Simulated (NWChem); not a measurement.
# the pair GeH2ClF···GeH2S, step by step

We compute the energy (singlet Ge2H4SClF, SVWN5/pcseg-1), then the energy (singlet GeH2ClF, SVWN5/pcseg-1), then a single-point energy (singlet GeH2S, SVWN5/pcseg-1), then a single-point energy (singlet GeH2ClF, SVWN5/pcseg-1), then a single-point energy (singlet GeH2S, SVWN5/pcseg-1) of ClFGe2H4S and its partners. 

Program for the calculation: NWChem 7.3.0.

## Step 1: The system as given

The species is Ge2H4SClF (9 atoms), meant as a singlet with charge 0. The two molecules were placed rigidly side by side, at 1 times their contact distance; the pair isn't optimised.

Bond lengths: F1–Ge2 1.730 Å, Ge2–Cl3 2.133 Å, S6–Ge7 2.225 Å, Ge2–H4 1.528 Å, Ge2–H5 1.528 Å, S6–H8 1.342 Å, Ge7–H9 1.595 Å. Angles: F1–Ge2–Cl3 106.4°, F1–Ge2–H4 107.1°, F1–Ge2–H5 107.1°, Cl3–Ge2–H4 109.1°, Cl3–Ge2–H5 109.1°, S6–Ge7–H9 93.7°, Ge7–S6–H8 100.2°, H4–Ge2–H5 117.4°.

## Step 2: The energy at SVWN5/pcseg-1 (run 1)

Input file sp.nw:

```
start sp
title "ClFGe2H4S SVWN5"
memory 2200 mb
charge 0

geometry units angstrom noautosym nocenter noautoz
  F    -0.251980   -0.493280    1.596900
  Ge    0.129920   -0.074480   -0.037200
  Cl   -1.400280    1.259620   -0.690600
  H     0.057620   -1.360780   -0.859100
  H     1.464720    0.668920   -0.010000
  S    -1.123460   -3.475510    5.720010
  Ge   -0.986920   -1.369360    5.014680
  H    -2.251850   -3.860150    5.103370
  H    -2.322250   -1.464370    4.148470
end

basis spherical bse
  * library pcseg-1
end

dft
  xc slater vwn_5
  grid fine
  convergence energy 1e-08
  maxiter 100
  mulliken
  noprint "final vectors analysis"
end

task dft energy
```

Command:

```
$ nwchem sp.nw > sp.out
```

The log of the run:

```text
[...]
          Wavefunction type:  closed shell.
          No. of atoms     :     9
          No. of electrons :   110
[...]
          Charge           :     0
          Spin multiplicity:     1
[...]
          AO basis - number of functions:   124
[...]
              XC Information
              --------------
                        Slater Exchange Functional  1.000 local
                      VWN V Correlation Functional  1.000 local
[...]
 d= 0,ls=0.0,diis     1  -5104.2900145101 -5.81D+03  1.93D-02  1.47D+00     6.1
[...]
 d= 0,ls=0.0,diis    12  -5104.4308216794 -1.68D-09  2.64D-07  1.24D-09    44.8
         Total DFT energy =    -5104.430821679391
      One electron energy =    -8533.929411696048
           Coulomb energy =     2932.964372870570
    Exchange-Corr. energy =     -214.081282145814
 Nuclear repulsion energy =      710.615499291902
[...]
      Total Density - Mulliken Population Analysis
     ---------------------------------------------
    Atom       Charge   Shell Charges
 -----------   ------   -------------------------------------------------------
    1 F    9     9.39   1.99  0.93  1.01  3.40  2.05  0.01
    2 Ge  32    31.53   2.00  2.00  1.99  1.07  0.25  6.00  5.97  1.27  0.68  9.98  0.33
    3 Cl  17    17.19   2.00  1.99  1.28  0.67  5.98  3.83  1.42  0.02
    4 H    1     0.94   0.70  0.22  0.01
    5 H    1     0.93   0.70  0.22  0.01
    6 S   16    16.17   2.00  1.99  1.25  0.61  5.98  3.25  1.05  0.05
    7 Ge  32    32.00   2.00  2.00  2.00  1.28  0.65  6.00  5.97  1.01  0.98  9.98  0.15
    8 H    1     0.84   0.69  0.14  0.02
    9 H    1     0.99   0.70  0.29  0.01
[...]
```

Run time: 46 s. Hardware: 1 thread of Intel Xeon Platinum 8488C (Sapphire Rapids), shared host; peak memory 0.12 GiB.

## Step 3: GeH2ClF: a single-point energy at SVWN5/pcseg-1 (run 2)

Input file clfgeh2.nw:

```
start clfgeh2
title "ClFGeH2 SVWN5"
memory total 2200 mb

geometry units au noautosym nocenter noautoz
  F   -0.47617319  -0.93216410   3.01770365
  Ge   0.24551322  -0.14074680  -0.07029781
  Cl  -2.64614570   2.38033682  -1.30504486
  H    0.10888602  -2.57150152  -1.62346371
  H    2.76791965   1.26407560  -0.01889726
end

basis spherical bse
  F library pcseg-1
  Ge library pcseg-1
  Cl library pcseg-1
  H library pcseg-1
end

dft
  xc slater vwn_5
  mult 1
  grid fine
  convergence energy 1e-08
  maxiter 100
  mulliken
  print low
end

task dft energy
```

Command:

```
$ nwchem clfgeh2.nw > clfgeh2.out
```

The log of the run:

```text
[...]
 d= 0,ls=0.0,diis     1  -2632.6854581650 -2.91D+03  2.98D-02  1.08D+00     2.2
[...]
 d= 0,ls=0.0,diis    11  -2632.7880877512 -2.29D-09  4.40D-07  8.91D-10    15.7
         Total DFT energy =    -2632.788087751215
      One electron energy =    -4230.287238714923
           Coulomb energy =     1429.531400994544
    Exchange-Corr. energy =     -113.214856861298
 Nuclear repulsion energy =      281.182606830462
[...]
      Total Density - Mulliken Population Analysis
     ---------------------------------------------
    Atom       Charge   Shell Charges
 -----------   ------   -------------------------------------------------------
    1 F    9     9.39   1.99  0.93  1.01  3.40  2.05  0.01
    2 Ge  32    31.54   2.00  2.00  1.99  1.07  0.25  6.00  5.97  1.27  0.68  9.98  0.33
    3 Cl  17    17.19   2.00  1.99  1.28  0.67  5.98  3.83  1.43  0.02
    4 H    1     0.94   0.71  0.23  0.01
    5 H    1     0.94   0.71  0.23  0.01
[...]
```

It took 17 s on 1 thread of Intel Xeon Platinum 8488C (Sapphire Rapids), shared host; peak memory 0.11 GiB.

## Step 4: GeH2S: the energy at SVWN5/pcseg-1 (run 3)

Input file geh2s.nw:

```
echo
start geh2s
title "GeH2S SVWN5"
memory 2200 mb

geometry units bohr noautosym nocenter noautoz
  S     -2.12303171    -6.56776204    10.80925233
  Ge    -1.86500851    -2.58771537     9.47637180
  H     -4.25537977    -7.29462630     9.64397161
  H     -4.38841649    -2.76725825     7.83947214
end

basis spherical bse
  * library pcseg-1
end

dft
  xc slater vwn_5
  grid fine
  convergence energy 1e-08
  maxiter 100
  mulliken
  print low
end

task dft energy
```

Command:

```
$ nwchem geh2s.nw > geh2s.out
```

The log of the run:

```text
[...]
 d= 0,ls=0.0,diis     1  -2471.5982535779 -2.62D+03  2.55D-02  4.06D-01     1.9
[...]
 d= 0,ls=0.0,diis    11  -2471.6394973982 -5.97D-09  5.27D-07  4.28D-10    11.6
         Total DFT energy =    -2471.639497398234
      One electron energy =    -3740.515672440205
           Coulomb energy =     1221.795289988240
    Exchange-Corr. energy =     -100.866948544040
 Nuclear repulsion energy =      147.947833597771
[...]
      Total Density - Mulliken Population Analysis
     ---------------------------------------------
    Atom       Charge   Shell Charges
 -----------   ------   -------------------------------------------------------
    1 S   16    16.16   2.00  1.99  1.26  0.61  5.98  3.24  1.04  0.05
    2 Ge  32    32.00   2.00  2.00  2.00  1.28  0.65  6.00  5.97  1.02  0.97  9.98  0.15
    3 H    1     0.84   0.69  0.13  0.02
    4 H    1     1.00   0.70  0.29  0.01
[...]
```

Run time: 12 s. Hardware: 1 thread of Intel Xeon Platinum 8488C (Sapphire Rapids), shared host; peak memory 0.11 GiB.

## Step 5: GeH2ClF among ghost functions: the energy at SVWN5/pcseg-1 (with ghost functions) (run 4)

Input file clfgeh2.nw:

```
start clfgeh2
title "ClFGeH2 SVWN5"
memory total 2200 mb

geometry units angstrom noautosym nocenter noautoz
  F       -0.251980      -0.493280       1.596900
  Ge       0.129920      -0.074480      -0.037200
  Cl      -1.400280       1.259620      -0.690600
  H        0.057620      -1.360780      -0.859100
  H        1.464720       0.668920      -0.010000
  bqS     -1.123460    -3.475510     5.720010
  bqGe    -0.986920    -1.369360     5.014680
  bqH     -2.251850    -3.860150     5.103370
  bqH     -2.322250    -1.464370     4.148470
end

basis "ao basis" spherical bse
  F library pcseg-1
  Ge library pcseg-1
  Cl library pcseg-1
  H library pcseg-1
  bqS library S pcseg-1
  bqGe library Ge pcseg-1
  bqH library H pcseg-1
end

dft
  xc slater vwn_5
  grid fine
  convergence energy 1e-08
  iterations 100
  mulliken
  noprint "final vectors analysis"
end

task dft energy
```

Command:

```
$ nwchem clfgeh2.nw > clfgeh2.out
```

The log of the run:

```text
[...]
          Wavefunction type:  closed shell.
          No. of atoms     :     9
          No. of electrons :    60
[...]
          Charge           :     0
          Spin multiplicity:     1
[...]
          AO basis - number of functions:   124
[...]
              XC Information
              --------------
                        Slater Exchange Functional  1.000 local
                      VWN V Correlation Functional  1.000 local
[...]
 d= 0,ls=0.0,diis     1  -2632.6862651635 -2.91D+03  1.65D-02  1.08D+00     4.9
[...]
 d= 0,ls=0.0,diis    11  -2632.7890016338 -2.31D-09  2.44D-07  8.87D-10    34.8
         Total DFT energy =    -2632.789001633801
      One electron energy =    -4230.243694706701
           Coulomb energy =     1429.484466183797
    Exchange-Corr. energy =     -113.212400234879
 Nuclear repulsion energy =      281.182627123982
[...]
      Total Density - Mulliken Population Analysis
     ---------------------------------------------
    Atom       Charge   Shell Charges
 -----------   ------   -------------------------------------------------------
    1 F    9     9.39   1.99  0.93  1.02  3.40  2.04  0.01
    2 Ge  32    31.54   2.00  2.00  1.99  1.07  0.25  6.00  5.97  1.27  0.68  9.98  0.33
    3 Cl  17    17.19   2.00  1.99  1.28  0.67  5.98  3.83  1.43  0.02
    4 H    1     0.94   0.71  0.23  0.01
    5 H    1     0.94   0.71  0.23  0.01
    6 X    0    -0.00  -0.00 -0.00  0.00 -0.00 -0.00  0.00 -0.00 -0.00
    7 X    0     0.01  -0.00 -0.00  0.00 -0.00  0.00 -0.00  0.00 -0.00  0.01 -0.00  0.00
    8 X    0    -0.00  -0.00 -0.00 -0.00
    9 X    0     0.00  -0.00  0.00 -0.00
[...]
```

It took 36 s on 1 thread of Intel Xeon Platinum 8488C (Sapphire Rapids), shared host; peak memory 0.12 GiB.

## Step 6: GeH2S among ghost functions: a single-point energy at SVWN5/pcseg-1 (with ghost functions) (run 5)

Input file mymol.nw:

```
start mymol
title "GeH2S energy"
memory total 2200 mb

geometry noautosym nocenter noautoz
  S       -1.123460      -3.475510       5.720010
  Ge      -0.986920      -1.369360       5.014680
  H       -2.251850      -3.860150       5.103370
  H       -2.322250      -1.464370       4.148470
  bqF     -0.251980    -0.493280     1.596900
  bqGe     0.129920    -0.074480    -0.037200
  bqCl    -1.400280     1.259620    -0.690600
  bqH      0.057620    -1.360780    -0.859100
  bqH      1.464720     0.668920    -0.010000
end

basis spherical bse
  S library pcseg-1
  Ge library pcseg-1
  H library pcseg-1
  bqF library F pcseg-1
  bqGe library Ge pcseg-1
  bqCl library Cl pcseg-1
  bqH library H pcseg-1
end

dft
  xc slater vwn_5
  grid fine
  convergence energy 1e-08
  iterations 100
  mulliken
  noprint "final vectors analysis"
end

task dft
```

Command:

```
$ nwchem mymol.nw > mymol.out
```

The log of the run:

```text
[...]
          Wavefunction type:  closed shell.
          No. of atoms     :     9
          No. of electrons :    50
[...]
          Charge           :     0
          Spin multiplicity:     1
[...]
          AO basis - number of functions:   124
[...]
              XC Information
              --------------
                        Slater Exchange Functional  1.000 local
                      VWN V Correlation Functional  1.000 local
[...]
 d= 0,ls=0.0,diis     1  -2471.5983093990 -2.62D+03  1.13D-02  4.07D-01     4.4
[...]
 d= 0,ls=0.0,diis    11  -2471.6395636544 -5.99D-09  2.35D-07  4.31D-10    33.1
         Total DFT energy =    -2471.639563654356
      One electron energy =    -3740.516172126871
           Coulomb energy =     1221.795648402416
    Exchange-Corr. energy =     -100.866883949834
 Nuclear repulsion energy =      147.947844019933
[...]
      Total Density - Mulliken Population Analysis
     ---------------------------------------------
    Atom       Charge   Shell Charges
 -----------   ------   -------------------------------------------------------
    1 S   16    16.16   2.00  1.99  1.26  0.61  5.98  3.24  1.04  0.05
    2 Ge  32    32.01   2.00  2.00  2.00  1.27  0.65  6.00  5.97  1.02  0.98  9.98  0.15
    3 H    1     0.84   0.69  0.13  0.02
    4 H    1     0.99   0.70  0.29  0.01
    5 X    0    -0.00   0.00  0.00 -0.00  0.00 -0.00 -0.00
    6 X    0     0.00  -0.00 -0.00  0.00 -0.00  0.00 -0.00  0.00 -0.00  0.00 -0.00 -0.00
    7 X    0     0.00  -0.00 -0.00  0.00 -0.00 -0.00 -0.00  0.00 -0.00
    8 X    0    -0.00  -0.00 -0.00 -0.00
    9 X    0    -0.00  -0.00 -0.00 -0.00
[...]
```

It took 34 s on 1 thread of Intel Xeon Platinum 8488C (Sapphire Rapids), shared host; peak memory 0.12 GiB.

## Step 7: What came out

| quantity | value |
| --- | --- |
| run 1, SVWN5/pcseg-1: total energy | -5104.43082 Eh |
| run 1, SVWN5/pcseg-1: dipole moment | 2.62 D |
| GeH2ClF: total energy | -2632.78809 Eh |
| GeH2S: total energy | -2471.63950 Eh |
| GeH2ClF among ghost functions: total energy | -2632.78900 Eh |
| GeH2ClF among ghost functions: dipole moment | 2.38 D |
| GeH2S among ghost functions: total energy | -2471.63956 Eh |
| GeH2S among ghost functions: dipole moment | 1.19 D |
| interaction energy of the rigid parts GeH2ClF and GeH2S (parts in their own basis; closest atoms 3.43 Å apart) | -0.088 eV |
| interaction energy of the rigid parts GeH2ClF and GeH2S (parts in the whole basis, counterpoise; closest atoms 3.43 Å apart) | -0.061 eV |

What this shows: The interaction energy of the rigid parts GeH2ClF and GeH2S (parts in their own basis; closest atoms 3.43 Å apart) is −0.09 eV (−8.5 kJ/mol): the parts attract. Without counterpoise this holds the superposition error of the basis. The interaction energy of the rigid parts GeH2ClF and GeH2S (parts in the whole basis, counterpoise; closest atoms 3.43 Å apart) is −0.06 eV (−1.4 kcal/mol): the parts attract. The basis-set superposition error is 2.6 kJ/mol.
